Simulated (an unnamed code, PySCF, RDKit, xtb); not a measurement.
# Isomers of SnH2Br2O2, a sample narrowed down

A sample of isomers of SnH2Br2O2 is drawn. Aim: find which of them has the lowest free energy at 298.15 K, then its properties. The sample is small against all isomers, and the most stable one of this formula need not be in it. One structure proposed beforehand is put among the starts (marked given), to see whether the search confirms or beats it.

Plan: many cheap relaxations first (GFN2-xTB), then density-functional screening, relaxation at PBE0-D4/def2-SVP, vibrations (at GFN2-xTB) and a final energy. The numbers are computed, not measured.

## Step 1: Candidates

Isomers were drawn by moving bonds and hydrogen atoms under normal valences; this is a sample, not all of them. O–O, O–halogen and N–halogen bonds and N–N–N chains are not drawn. That gives 1 candidate.

```csv
label,SMILES,spin
c436,[OH][Sn]([OH])([Br])[Br],singlet
```

Candidates are built by distance geometry, with a force field where one applies, in up to four conformers (letters a to d).

## Step 2: Cheap relaxation of all starts

All 2 starts are relaxed the same way. One of them, c436a (given structure), in full:

start.xyz reads:

```xyz
7
c436a
Br    -1.451400    -0.758100    -2.169300
Br     0.852400     2.274600    -0.777300
O     -1.023300    -0.040300     1.422100
O      1.449200    -1.287900    -0.109500
Sn    -0.037400    -0.029700    -0.277400
H     -1.798000     0.672200     1.240000
H      2.069700    -0.898800     0.625900
```

Launch:

```sh
$ xtb start.xyz --gfn 2 --opt
```

Standard output, cut to the lines that bear on the results:

```text
* xtb version 6.7.1
[...]
          :  # basis functions                  40          :
[...]
          :  # electrons                        32          :
[...]
          :  Hamiltonian                  GFN2-xTB          :
[...]
          :  net charge                          0          :
          :  unpaired electrons                  0          :
[...]
   *** convergence criteria satisfied after 20 iterations ***
[...]
   *** GEOMETRY OPTIMIZATION CONVERGED AFTER 30 ITERATIONS ***
[...]
   *** convergence criteria satisfied after 3 iterations ***
[...]
         ::                     SUMMARY                     ::
         :::::::::::::::::::::::::::::::::::::::::::::::::::::
         :: total energy             -19.515697523767 Eh    ::
         :: gradient norm              0.000572642179 Eh/a0 ::
         :: HOMO-LUMO gap              2.319741976810 eV    ::
         ::.................................................::
         :: SCC energy               -19.558292859059 Eh    ::
         :: -> isotropic ES            0.032061741334 Eh    ::
         :: -> anisotropic ES         -0.004568833094 Eh    ::
         :: -> anisotropic XC         -0.008663188484 Eh    ::
         :: -> dispersion             -0.006200868895 Eh    ::
         :: repulsion energy           0.042595335292 Eh    ::
         :: add. restraining           0.000000000000 Eh    ::
         :: total charge              -0.000000000000 e     ::
         :::::::::::::::::::::::::::::::::::::::::::::::::::::
[...]
        16        2.0000           -0.4532509             -12.3336 (HOMO)
        17                         -0.3680020             -10.0138 (LUMO)
[...]
     #   Z          covCN         q      C6AA      α(0)
     1  35          0.834    -0.109   187.773    22.093
     2  35          0.834    -0.108   187.741    22.091
     3   8          1.577    -0.496    22.865     6.452
     4   8          1.579    -0.470    22.295     6.372
     5  50          3.251     0.537   333.588    34.679
     6   1          0.816     0.316     0.672     1.287
     7   1          0.833     0.330     0.634     1.249
[...]
     #   Z sym  total        # sym  WBO       # sym  WBO       # sym  WBO
 ---------------------------------------------------------------------------
     1  35      1.278 --     5      0.748     2      0.208     3      0.160
                             4      0.160
     2  35      1.279 --     5      0.749     1      0.208     4      0.160
                             3      0.160
     3   8      2.129 --     6      0.887     5      0.796     1      0.160
                             2      0.160     4      0.126
     4   8      2.149 --     7      0.877     5      0.822     2      0.160
                             1      0.160     3      0.126
     5  50      3.133 --     4      0.822     3      0.796     2      0.749
                             1      0.748
     6   1      0.900 --     3      0.887
     7   1      0.891 --     4      0.877
 ---------------------------------------------------------------------------
[...]
molecular dipole:
                 x           y           z       tot (Debye)
 q only:       -0.413       0.091       0.419
   full:       -0.193      -0.367       1.232       3.305
molecular quadrupole (traceless):
[...]
          | TOTAL ENERGY              -19.515697523767 Eh   |
          | GRADIENT NORM               0.000572642179 Eh/α |
          | HOMO-LUMO GAP               2.319741976810 eV   |
           -------------------------------------------------
[...]
```

## Step 3: What the search left

2 of the 2 relaxations converged; the search merged 1 into others by its test of bonds and energy. 1 distinct structure remains:

```csv
label,start,SMILES after,spin,energy (kcal/mol)
c436a,given,[OH][Sn]([OH])([Br])[Br],singlet,0.0
```

## Step 4: Single points on the low minima

A choice of the minima (the low ones first, few conformers of a pattern, up to a cap) and the lowest that fell apart get a single point at r2SCAN-D4/def2-SVP on the tight-binding geometry, and one at HF/STO-3G for comparison. Some singlets are also tried as triplets at the same geometry (label ending in t). The first, c436a:

input.yaml reads:

```yaml
crystal:
  periodic: [false, false, false]
  atoms:
    - symbol: Br
      position_ang: [-1.379041, -0.850193, -2.176193]
    - symbol: Br
      position_ang: [0.743550, 2.435855, -0.926781]
    - symbol: O
      position_ang: [-0.884546, 0.056669, 1.343005]
    - symbol: O
      position_ang: [1.601949, -0.991650, -0.107156]
    - symbol: Sn
      position_ang: [0.038936, 0.119595, -0.386298]
    - symbol: H
      position_ang: [-1.715012, 0.525544, 1.432478]
    - symbol: H
      position_ang: [1.655365, -1.363821, 0.775445]
basis:
  gaussian: {orbitals: def2-SVP}
scf: {lower_state_search: "off"}
output: {orbitals: {seedname: orbitals}}
hamiltonian: {xc: r2scan, dispersion: d4}
```

Launch:

```sh
$ dft run input.yaml --threads 2 --pin off --max-ram 6090MiB --events-out events.jsonl --progress --plain --runs-dir runs
```

Standard output, cut to the lines that bear on the results:

```text
Warning: RAYON_NUM_THREADS=2 ignored (pool sized by the plan → 2); use --threads N
Functional definition: r2SCAN
  name "r2SCAN"
[...]
1383 factors; their error is unknown
[...]
mean field -150033.46510861 eV, -5513.6281464062 hartree, gradient 3.5e-6 eV, S^2 0.000000; 0 other end points of the search recorded, 0 dependent functions left out
reference -150033.46511911 eV, -5513.6281467922 hartree; 55, 55 occupied and 73, 73 virtual orbitals, 1383 factors
Total energy: -150033.51761717 eV, -5513.6300760603 hartree
Checks for a lower state left out: stability, starts, cluster_reference, orbital_swaps, neighbouring_geometries, increment
```

Wall time 3.3 s (2 threads of Arm Neoverse V2, shared host); peak memory 0.17 GiB.

Relative energies in kcal/mol, each column from its lowest structure that stays in one piece:

```csv
label,SMILES,spin,GFN2-xTB,HF/STO-3G,r2SCAN-D4/def2-SVP
c436a,[OH][Sn]([OH])([Br])[Br],singlet,0.0,0.0,0.0
c436at,[OH][Sn]([OH])([Br])[Br],triplet,–,–,93.0
```

## Step 5: Third filter: density-functional geometries

2 candidates are relaxed at PBE0-D4/def2-SVP (chosen among the lowest in one piece, with other spins of them). The first, c436a:

Edit input.yaml of step 4 so:

```diff
@@ -1 +1,3 @@
+basis:
+  gaussian: {orbitals: def2-SVP}
 crystal:
@@ -17,6 +19,4 @@
       position_ang: [1.655365, -1.363821, 0.775445]
-basis:
-  gaussian: {orbitals: def2-SVP}
+hamiltonian: {xc: {name: PBE0}, dispersion: d4}
 scf: {lower_state_search: "off"}
-output: {orbitals: {seedname: orbitals}}
-hamiltonian: {xc: r2scan, dispersion: d4}
+relax: {f_tol: 0.006}
```

Launch:

```sh
$ dft run input.yaml --threads 2 --pin off --max-ram 6090MiB --events-out events.jsonl --progress --plain --runs-dir runs
```

Standard output, cut to the lines that bear on the results:

```text
Warning: RAYON_NUM_THREADS=2 ignored (pool sized by the plan → 2); use --threads N
[...]
Functional definition: PBE0
  name "PBE0"
[...]
1409 factors; integrals over basis functions are off by at most 2.3e-4 eV
[...]
mean field -150013.24501484 eV, -5512.8850716658 hartree, gradient 2.4e-6 eV, S^2 0.000000; 0 other end points of the search recorded, 0 dependent functions left out
[...]
reference -150013.24504316 eV, -5512.8850727067 hartree; 55, 55 occupied and 73, 73 virtual orbitals, 1409 factors
relax step   1: F+E_penalty+E_count = -150013.44179390 eV  Δ(F+E_penalty+E_count) = +0.000e0 eV  max|allowed force component| = 4.428e-1 eV/Å  Δτ_max = 0.0000 Å  (16 SCF iters, accepted)
[...]
relax step   5: F+E_penalty+E_count = -150013.46688157 eV  Δ(F+E_penalty+E_count) = -7.464e-5 eV  max|allowed force component| = 4.130e-2 eV/Å  Δτ_max = 0.0200 Å  (22 SCF iters, accepted)
[...]
relax step   6: F+E_penalty+E_count = -150013.46725116 eV  Δ(F+E_penalty+E_count) = -3.696e-4 eV  max|allowed force component| = 1.908e-3 eV/Å  Δτ_max = 0.0103 Å  (23 SCF iters, accepted)
Total energy: -150013.46727931 eV, -5512.8932397343 hartree
Atom 0 at    -1.369410    -0.793060    -2.174308 Å, force     0.001531     0.000121     0.000750 eV/Å
Atom 1 at     0.691239     2.413643    -0.954614 Å, force     0.000709    -0.001502    -0.000196 eV/Å
Atom 2 at    -0.878562     0.037447     1.372794 Å, force    -0.001638     0.000654     0.000450 eV/Å
Atom 3 at     1.632385    -1.007259    -0.107301 Å, force     0.000254     0.000452    -0.000344 eV/Å
Atom 4 at     0.042495     0.108236    -0.362466 Å, force    -0.001908     0.001292    -0.000990 eV/Å
Atom 5 at    -1.701023     0.542766     1.391121 Å, force     0.000811    -0.000820     0.000793 eV/Å
Atom 6 at     1.644077    -1.369774     0.789273 Å, force     0.000242    -0.000198    -0.000464 eV/Å
Dipole moment:    -0.259115     0.051038     0.281713 e Å
Checks for a lower state left out: stability, starts, cluster_reference, orbital_swaps, neighbouring_geometries, increment
```

It took 28 s on 2 threads of Arm Neoverse V2, shared host; peak memory 0.34 GiB.

Energy change by step (eV): 0.0000, -0.0187, -0.0246, -0.0250, -0.0251, -0.0255.

After the run. Bond lengths: Br1–Sn5 2.468 Å, Br2–Sn5 2.467 Å, O3–Sn5 1.966 Å, O4–Sn5 1.959 Å, O3–H6 0.965 Å, O4–H7 0.967 Å. Angles: Br1–Sn5–Br2 108.4°, Br1–Sn5–O3 111.5°, Br1–Sn5–O4 110.6°, Br2–Sn5–O3 111.6°, Br2–Sn5–O4 110.5°, O3–Sn5–O4 104.2°, Sn5–O3–H6 113.4°, Sn5–O4–H7 110.1°.

## Step 6: The relaxed candidates

```csv
label,spin,r2SCAN-D4/def2-SVP (kcal/mol),"PBE0-D4/def2-SVP, relaxed (kcal/mol)",time
c436a,singlet,0.0,0.0,28 s
c436at,triplet,93.0,58.9,6.5 min
```

c436a: Bond lengths: Br1–Sn5 2.468 Å, Br2–Sn5 2.467 Å, O3–Sn5 1.966 Å, O4–Sn5 1.959 Å, O3–H6 0.965 Å, O4–H7 0.967 Å. Angles: Br1–Sn5–Br2 108.4°, Br1–Sn5–O3 111.5°, Br1–Sn5–O4 110.6°, Br2–Sn5–O3 111.6°, Br2–Sn5–O4 110.5°, O3–Sn5–O4 104.2°, Sn5–O3–H6 113.4°, Sn5–O4–H7 110.1°.

c436at: Bond lengths: Br1–Sn5 2.699 Å, Br2–Sn5 2.875 Å, O3–Sn5 2.014 Å, O4–Sn5 1.980 Å, O3–H6 0.966 Å, O4–H7 0.968 Å. Angles: Br1–Sn5–Br2 63.0°, Br1–Sn5–O3 102.5°, Br1–Sn5–O4 104.0°, Br2–Sn5–O3 160.4°, Br2–Sn5–O4 97.5°, O3–Sn5–O4 98.9°, Sn5–O3–H6 113.5°, Sn5–O4–H7 109.4°.

## Step 7: Harmonic analysis of the finalists

The lowest few go on as finalists. In this search the thermal terms come from GFN2-xTB at its own nearest minimum. The first, c436a:

start.xyz reads:

```xyz
7
c436a
Br    -1.369410    -0.793060    -2.174308
Br     0.691239     2.413643    -0.954614
O     -0.878562     0.037447     1.372794
O      1.632385    -1.007259    -0.107301
Sn     0.042495     0.108236    -0.362466
H     -1.701023     0.542766     1.391121
H      1.644077    -1.369774     0.789273
```

Launch:

```sh
$ xtb start.xyz --gfn 2 --ohess tight
```

Standard output, cut to the lines that bear on the results:

```text
* xtb version 6.7.1
[...]
          :  # basis functions                  40          :
[...]
          :  # electrons                        32          :
[...]
          :  Hamiltonian                  GFN2-xTB          :
[...]
          :  net charge                          0          :
          :  unpaired electrons                  0          :
[...]
   *** convergence criteria satisfied after 17 iterations ***
[...]
   *** GEOMETRY OPTIMIZATION CONVERGED AFTER 8 ITERATIONS ***
[...]
   *** convergence criteria satisfied after 3 iterations ***
[...]
         ::                     SUMMARY                     ::
         :::::::::::::::::::::::::::::::::::::::::::::::::::::
         :: total energy             -19.515698881892 Eh    ::
         :: gradient norm              0.000056943273 Eh/a0 ::
         :: HOMO-LUMO gap              2.320465168350 eV    ::
         ::.................................................::
         :: SCC energy               -19.558375240069 Eh    ::
         :: -> isotropic ES            0.032059266923 Eh    ::
         :: -> anisotropic ES         -0.004572093202 Eh    ::
         :: -> anisotropic XC         -0.008669870412 Eh    ::
         :: -> dispersion             -0.006201115552 Eh    ::
         :: repulsion energy           0.042676358177 Eh    ::
         :: add. restraining           0.000000000000 Eh    ::
         :: total charge               0.000000000000 e     ::
         :::::::::::::::::::::::::::::::::::::::::::::::::::::
[...]
        16        2.0000           -0.4532484             -12.3335 (HOMO)
        17                         -0.3679728             -10.0131 (LUMO)
[...]
     #   Z          covCN         q      C6AA      α(0)
     1  35          0.834    -0.108   187.761    22.093
     2  35          0.834    -0.108   187.752    22.092
     3   8          1.577    -0.496    22.865     6.453
     4   8          1.579    -0.470    22.294     6.371
     5  50          3.251     0.537   333.583    34.678
     6   1          0.816     0.316     0.672     1.287
     7   1          0.833     0.330     0.634     1.249
[...]
          | TOTAL ENERGY              -19.515698881946 Eh   |
          | TOTAL ENTHALPY            -19.480174355779 Eh   |
          | TOTAL FREE ENERGY         -19.528391356560 Eh   |
          | GRADIENT NORM               0.000057220362 Eh/α |
[...]
```

## Step 8: Thermal terms of the finalists

As xtb prints them, at 298.15 K, with its own treatment of low modes:

```csv
label,SMILES,spin,lowest mode (cm⁻¹),zero-point (kcal/mol),G − E (kcal/mol)
c436a,[OH][Sn]([OH])([Br])[Br],singlet,59,15.8,-8.0
c436at,[OH][Sn@TB2]([OH])([Br])[Br],triplet,36,14.7,-10.0
```

## Step 9: The final energy

Single points at CCSD(T)/def2-SVP + MP2/def2-TZVPP - MP2/def2-SVP on the refined geometries decide the order.

c436a, CCSD(T)/def2-SVP:

input.yaml reads:

```yaml
crystal:
  periodic: [false, false, false]
  atoms:
    - {symbol: Br, position_ang: [-1.369410, -0.793060, -2.174308]}
    - {symbol: Br, position_ang: [0.691239, 2.413643, -0.954614]}
    - {symbol: O, position_ang: [-0.878562, 0.037447, 1.372794]}
    - {symbol: O, position_ang: [1.632385, -1.007259, -0.107301]}
    - {symbol: Sn, position_ang: [0.042495, 0.108236, -0.362466]}
    - {symbol: H, position_ang: [-1.701023, 0.542766, 1.391121]}
    - {symbol: H, position_ang: [1.644077, -1.369774, 0.789273]}
basis:
  gaussian:
    orbitals: def2-SVP
total_charge: 0
correlation:
  method: ccsd_t
  frozen_orbitals: {Sn: 4, H: 0, Br: 9, O: 1}
```

Launch:

```sh
$ dft run input.yaml --threads 2 --pin off --max-ram 6090MiB --events-out events.jsonl --progress --plain --runs-dir runs
```

Standard output, cut to the lines that bear on the results:

```text
Warning: RAYON_NUM_THREADS=2 ignored (pool sized by the plan → 2); use --threads N
Functional definition: HF
  name "HF"
[...]
1316 factors; integrals over basis functions are off by at most 7.5e-4 eV
[...]
mean field -149892.23709091 eV, -5508.4381124835 hartree, gradient 1.7e-6 eV, S^2 0.000000; 0 other end points of the search recorded, 0 dependent functions left out
24 core orbitals not correlated: weight in the atoms' cores, before any rotation towards them, 1.000 or more for the frozen orbitals, at most 0.000 for the correlated occupied ones
reference -149892.23709091 eV, -5508.4381124835 hartree; 31, 31 occupied and 73, 73 virtual orbitals, 1316 factors
second order -25.73487156 eV of doubles, -0.00000000 eV of singles
cycle   1  -25.38836700 eV  change    3.5e-1 eV  update   1.1e-1
[...]
cycle   9  -26.02948837 eV  change   -3.4e-5 eV  update   3.2e-5
perturbative correction -0.61609746 eV, -0.0226411639 hartree
Total energy: -149918.88267674 eV, -5509.4173197018 hartree
```

Wall time 53 s (2 threads of Arm Neoverse V2, shared host); peak memory 0.84 GiB.

## Step 10: c436a at MP2/def2-TZVPP

Edit input.yaml of step 9 so:

```diff
@@ -1 +1,4 @@
+basis:
+  gaussian:
+    orbitals: def2-TZVPP
 crystal:
@@ -10,8 +13,4 @@
     - {symbol: H, position_ang: [1.644077, -1.369774, 0.789273]}
-basis:
-  gaussian:
-    orbitals: def2-SVP
-total_charge: 0
 correlation:
-  method: ccsd_t
+  method: mp2
   frozen_orbitals: {Sn: 4, H: 0, Br: 9, O: 1}
```

Launch:

```sh
$ dft run input.yaml --threads 2 --pin off --max-ram 6090MiB --events-out events.jsonl --progress --plain --runs-dir runs
```

Standard output:

```text
Warning: RAYON_NUM_THREADS=2 ignored (pool sized by the plan → 2); use --threads N
[... 2 set-up lines as earlier in the session ...]
  exchange = exact_x
  correlation = 0
1688 factors; integrals over basis functions are off by at most 7.1e-4 eV
mean field evaluation 1: about -149910.0711 eV, gradient 5.3e1 eV
mean field evaluation 2: about -149910.2833 eV, gradient 5.3e1 eV
mean field evaluation 4: about -149915.2796 eV, gradient 2.7e0 eV
mean field evaluation 8: about -149915.3307 eV, gradient 3.0e-1 eV
mean field -149915.33101641 eV, -5509.2867985919 hartree, gradient 5.2e-6 eV, S^2 0.000000; 0 other end points of the search recorded, 0 dependent functions left out
24 core orbitals not correlated: weight in the atoms' cores, before any rotation towards them, 1.000 or more for the frozen orbitals, at most 0.000 for the correlated occupied ones
reference -149915.33101641 eV, -5509.2867985919 hartree; 31, 31 occupied and 181, 181 virtual orbitals, 1688 factors
second order -36.64100357 eV of doubles, -0.00000000 eV of singles
Total energy: -149951.97201998 eV, -5510.6333306370 hartree
```

Run time: 12 s. Hardware: 2 threads of Arm Neoverse V2, shared host; peak memory 0.73 GiB.

## Step 11: c436at at CCSD(T)/def2-SVP

input.yaml reads:

```yaml
crystal:
  periodic: [false, false, false]
  atoms:
    - symbol: Br
      position_ang: [-1.229110, -0.120441, -2.113420]
    - symbol: Br
      position_ang: [0.792024, 1.975872, -2.253108]
    - symbol: O
      position_ang: [-0.978896, -0.365555, 1.570423]
    - symbol: O
      position_ang: [1.671265, -0.711258, 0.130524]
    - symbol: Sn
      position_ang: [0.121202, 0.520239, 0.134254]
    - symbol: H
      position_ang: [-1.846758, 0.040240, 1.697311]
    - symbol: H
      position_ang: [1.531473, -1.407099, 0.788515]
basis:
  gaussian:
    orbitals: def2-SVP
magnetization:
  spin_polarized: true
  initial_magnetization: 2
correlation:
  method: ccsd_t
  frozen_orbitals: {Sn: 4, H: 0, Br: 9, O: 1}
scf:
  omitted_lower_state_checks: [cluster_reference]
```

Launch:

```sh
$ dft run input.yaml --threads 2 --pin off --max-ram 6090MiB --events-out events.jsonl --progress --plain --runs-dir runs
```

Standard output, cut to the lines that bear on the results:

```text
Warning: RAYON_NUM_THREADS=2 ignored (pool sized by the plan → 2); use --threads N
[... 2 set-up lines as earlier in the session ...]
[...]
1318 factors; integrals over basis functions are off by at most 6.4e-4 eV
[...]
mean field -149889.37489530 eV, -5508.3329287348 hartree, gradient 6.2e-6 eV, S^2 2.033026; 4 other end points of the search recorded, 0 dependent functions left out
24 core orbitals not correlated: weight in the atoms' cores, before any rotation towards them, 1.000 or more for the frozen orbitals, at most 0.000 for the correlated occupied ones
reference -149889.37489530 eV, -5508.3329287348 hartree; 32, 30 occupied and 72, 74 virtual orbitals, 1318 factors
second order -25.41266223 eV of doubles, -0.00000000 eV of singles
cycle   1  -25.11992501 eV  change    2.9e-1 eV  update   1.3e-1
[...]
cycle  13  -25.86461622 eV  change    1.1e-5 eV  update   4.3e-5
perturbative correction -0.66157542 eV, -0.0243124483 hartree
Total energy: -149915.90108694 eV, -5509.3077482975 hartree
Checks for a lower state left out: cluster_reference
```

It took 4.2 min on 2 threads of Arm Neoverse V2, shared host; peak memory 2.2 GiB.

## Step 12: The ranking

Energies in kcal/mol from c436a; G adds the thermal terms to the CCSD(T)/def2-SVP + MP2/def2-TZVPP - MP2/def2-SVP energy. The columns left of the relaxed level are at the tight-binding geometries.

```csv
label,SMILES,spin,r2SCAN-D4/def2-SVP,PBE0-D4/def2-SVP,HF/def2-SVP,MP2/def2-SVP,CCSD(T)/def2-SVP + MP2/def2-TZVPP - MP2/def2-SVP,G,share at equilibrium,T1
c436a,[OH][Sn]([OH])([Br])[Br],singlet,0.0,0.0,0.0,0.0,0.0,0.0,100.0 %,0.010
c436at,[OH][Sn@TB2]([OH])([Br])[Br],triplet,93.0,58.9,66.0,73.4,70.1,68.1,< 0.1 %,0.016
```

Lowest found: c436a, `[OH][Sn]([OH])([Br])[Br]`, a singlet. Bond lengths: Br1–Sn5 2.468 Å, Br2–Sn5 2.467 Å, O3–Sn5 1.966 Å, O4–Sn5 1.959 Å, O3–H6 0.965 Å, O4–H7 0.967 Å. Angles: Br1–Sn5–Br2 108.4°, Br1–Sn5–O3 111.5°, Br1–Sn5–O4 110.6°, Br2–Sn5–O3 111.6°, Br2–Sn5–O4 110.5°, O3–Sn5–O4 104.2°, Sn5–O3–H6 113.4°, Sn5–O4–H7 110.1°.

```xyz
7

Br   -1.3694   -0.7931   -2.1743
Br    0.6912    2.4136   -0.9546
O    -0.8786    0.0374    1.3728
O     1.6324   -1.0073   -0.1073
Sn    0.0425    0.1082   -0.3625
H    -1.7010    0.5428    1.3911
H     1.6441   -1.3698    0.7893
```

(Part 1 of 2 ends here.)
